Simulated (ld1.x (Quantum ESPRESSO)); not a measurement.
**Vanadium: generating and testing a TM potential**

Aim: build the potential from the settings below, then test how well it stands in for the atom: other configurations, scattering, ghost states and the plane-wave cutoff that it needs.

The numbers are computed with ld1.x (Quantum ESPRESSO) 7.5 (PBE, scalar-relativistic, spin-unpolarised reference atom).

### 1 The atom and the settings

The settings as typed:

```json
{
 "element": "vanadium (V, Z = 23)",
 "type": "norm-conserving Troullier–Martins (Kleinman–Bylander form)",
 "frozen core": "[Ne]",
 "valence charge": "13",
 "reference configuration": "3s2 3p6 3d3 4s2 4p0",
 "partial waves": "3s (bound): rc 1.55 bohr; 3p (bound): rc 1.65 bohr; 3d (bound): rc 1.65 bohr; 4f channel at -0.19 Ry: rc 1.55 bohr",
 "occupied shells without a wave": "4s",
 "local potential": "all-electron potential smoothed inside 1.60 bohr (lloc = -2)",
 "core correction": "a·sin(br)/r model core inside 1.10 bohr"
}
```

The outer shells as boxes (Hund's rule for the drawing; the calculation is spin-unpolarised):

```
[Ne] core
3s [↑↓]
3p [↑↓][↑↓][↑↓]
3d [↑ ][↑ ][↑ ][  ][  ]
4s [↑↓]
4p [  ][  ][  ]
```

### 2 The generation run

Input file V.in:

```
 &input
   title='V', zed=23., rel=1, dft='PBE', iswitch=3,
   config='[Ar] 3d3 4s2 4p0 4f-2',
   nld=4, rlderiv=1.80, eminld=-7.0, emaxld=5.0, deld=0.02
 /
 &inputp
   pseudotype=2, tm=.true., lloc=-2, rcloc=1.60,
   nlcc=.true., rcore=1.10,
   file_pseudopw='V.UPF', file_wfcaegen='ae.wfc', file_wfcncgen='nc.wfc', file_beta='beta', file_chi='chi'
 /
4
3S  1  0   2.00   0.00  1.55  1.55  0.0
3P  2  1   6.00   0.00  1.65  1.65  0.0
3D  3  2   3.00   0.00  1.65  1.65  0.0
4F  4  3  -2.00  -0.19  1.55  1.55  0.0
 &test
   configts(1)='3s2 3p6 3d3 4s2 4p0'
 /
```

Command:

```sh
$ ld1.x < V.in > V.out
```

What the program wrote to V.out (without the banner and most projector matrices):

```text
     Program LD1 v.7.5
     --------------------------- All-electron run ----------------------------

     V
     scalar relativistic calculation

     atomic number is 23.00
     dft =PBE   lsd =0 sic =0 latt =0  beta=0.20 tr2=1.0E-14
     Exchange-correlation= PBE
                           (   1   4   3   4   0   0   0)
     mesh =1181 r(mesh) = 100.93793 a.u. xmin = -7.00 dx = 0.01250
     1 Ry =  13.60569312 eV, c = 137.03599908

     n l     nl                  e(Ry)          e(Ha)          e(eV)
     1 0     1S 1( 2.00)      -394.2962      -197.1481     -5364.6728
     2 0     2S 1( 2.00)       -44.2933       -22.1466      -602.6404
     2 1     2P 1( 6.00)       -36.9815       -18.4907      -503.1587
     3 0     3S 1( 2.00)        -5.1622        -2.5811       -70.2352
     3 1     3P 1( 6.00)        -3.2370        -1.6185       -44.0412
     3 2     3D 1( 3.00)        -0.3796        -0.1898        -5.1645
     4 0     4S 1( 2.00)        -0.3456        -0.1728        -4.7020
     4 1     4P 1( 0.00)        -0.1061        -0.0531        -1.4439

     final scf error:  5.3E-15 reached in  29 iterations

     Etot =   -1898.012815 Ry,    -949.006408 Ha,  -25823.779905 eV

     Ekin =    1915.596250 Ry,     957.798125 Ha,   26063.014723 eV
     Encl =   -4517.437358 Ry,   -2258.718679 Ha,  -61462.866400 eV
     Eh   =     794.052679 Ry,     397.026339 Ha,   10803.637071 eV
     Exc  =     -90.224385 Ry,     -45.112193 Ha,   -1227.565299 eV

     normalization and overlap integrals

     s(1S/1S) =  1.000000  <r> =   0.0664  <r2> =    0.0059  r(max) =   0.0435
     s(2S/2S) =  1.000000  <r> =   0.3082  <r2> =    0.1123  r(max) =   0.2565
     s(2P/2P) =  1.000000  <r> =   0.2741  <r2> =    0.0926  r(max) =   0.2074
     s(3S/3S) =  1.000000  <r> =   0.9484  <r2> =    1.0380  r(max) =   0.8204
     s(3P/3P) =  1.000000  <r> =   1.0166  <r2> =    1.2187  r(max) =   0.8411
     s(3D/3D) =  1.000000  <r> =   1.4490  <r2> =    2.8547  r(max) =   0.8954
     s(4S/4S) =  1.000000  <r> =   3.3503  <r2> =   12.9900  r(max) =   2.7580
     s(4P/4P) =  1.000000  <r> =   4.7239  <r2> =   26.4989  r(max) =   3.6310

     ------------------------ End of All-electron run ------------------------

     --------------------- Generating NC pseudopotential ---------------------

      Generating local potential from pseudized AE potential:
      Matching radius rcloc =   1.6000
      Enforcing V''(0)=0 (lloc=-2)

      Local pseudo, rcloc= 1.591 Estimated cut-off energy=    12.55 Ry

      Computing core charge for nlcc:

       r > 1.11 : true rho core
       r < 1.11 : rho core = a sin(br)/r    a=   0.08  b=   2.71

      Integrated core pseudo-charge :   1.97

      Wfc   3S  rcut= 1.552  Using Troullier-Martins method

      Wfc   3P  rcut= 1.632  Using Troullier-Martins method

      Wfc   3D  rcut= 1.632  Using Troullier-Martins method

      Wfc   4F  rcut= 1.552  Using Troullier-Martins method

     ------------------- End of pseudopotential generation -------------------

     [... the all-electron block is printed once more ...]


     Computing logarithmic derivative in   1.79190
     Computing logarithmic derivative in   1.79190
     Computing the partial wave expansion
     R is outside the sphere for l=    0 j= 0.00
     R is outside the sphere for l=    1 j= 0.00
     R is outside the sphere for l=    2 j= 0.00
     R is outside the sphere for l=    3 j= 0.00

     ---------------------- Testing the pseudopotential ----------------------

     V
     scalar relativistic calculation

     atomic number is 23.00   valence charge is 13.00
     dft =PBE   lsd =0 sic =0 latt =0  beta=0.20 tr2=1.0E-14
     mesh =1181 r(mesh) = 100.93793 xmin = -7.00 dx = 0.01250

     n l     nl             e AE (Ry)        e PS (Ry)    De AE-PS (Ry)
     1 0     3S   1( 2.00)       -5.16220       -5.16219       -0.00000
     2 1     3P   1( 6.00)       -3.23697       -3.23697        0.00000
     3 2     3D   1( 3.00)       -0.37958       -0.37958        0.00000
     2 0     4S   1( 2.00)       -0.34559       -0.36205        0.01646  !
     3 1     4P   1( 0.00)       -0.10613       -0.10357       -0.00256

     eps = 5.7E-15  iter = 17

     Etot =   -1898.012815 Ry,    -949.006408 Ha,  -25823.779905 eV
     Etotps =  -143.939507 Ry,     -71.969753 Ha,   -1958.396758 eV

     Ekin =      61.393909 Ry,      30.696955 Ha,     835.306687 eV
     Encl =    -267.334194 Ry,    -133.667097 Ha,   -3637.266999 eV
     Ehrt =     116.525906 Ry,      58.262953 Ha,    1585.415712 eV
     Ecxc =     -17.613536 Ry,      -8.806768 Ha,    -239.644368 eV
     (Ecc =      -0.606463 Ry,      -0.303231 Ha,      -8.251348 eV)
     Epseu=     -36.911592 Ry,     -18.455796 Ha,    -502.207790 eV

     ---------------------- End of pseudopotential test ----------------------
```

Wall time 3.3 s (1 thread, shared host). (Generation and the later configuration tests together.)

All-electron and pseudo partial waves u(r) = r·R(r), from the program's wave files:

```csv
r (bohr),3s AE,3s PS
0.082,0.0441,0.1510
0.165,-0.5240,0.3010
0.248,-0.5573,0.4455
0.330,-0.2466,0.5800
0.413,0.1714,0.7049
0.495,0.5486,0.8143
0.578,0.8388,0.9076
0.660,1.0246,0.9790
0.742,1.1211,1.0264
0.825,1.1467,1.0474
0.908,1.1205,1.0402
0.990,1.0608,1.0066
1.072,0.9811,0.9502
1.155,0.8903,0.8760
1.238,0.7967,0.7915
1.320,0.7061,0.7048
1.402,0.6203,0.6202
1.485,0.5402,0.5402
1.568,0.4676,0.4676
1.650,0.4035,0.4035
1.733,0.3462,0.3462
1.815,0.2965,0.2965
1.898,0.2527,0.2527
1.980,0.2152,0.2152
2.062,0.1829,0.1829
2.145,0.1549,0.1549
```

(Part 1 of 2 ends here.)
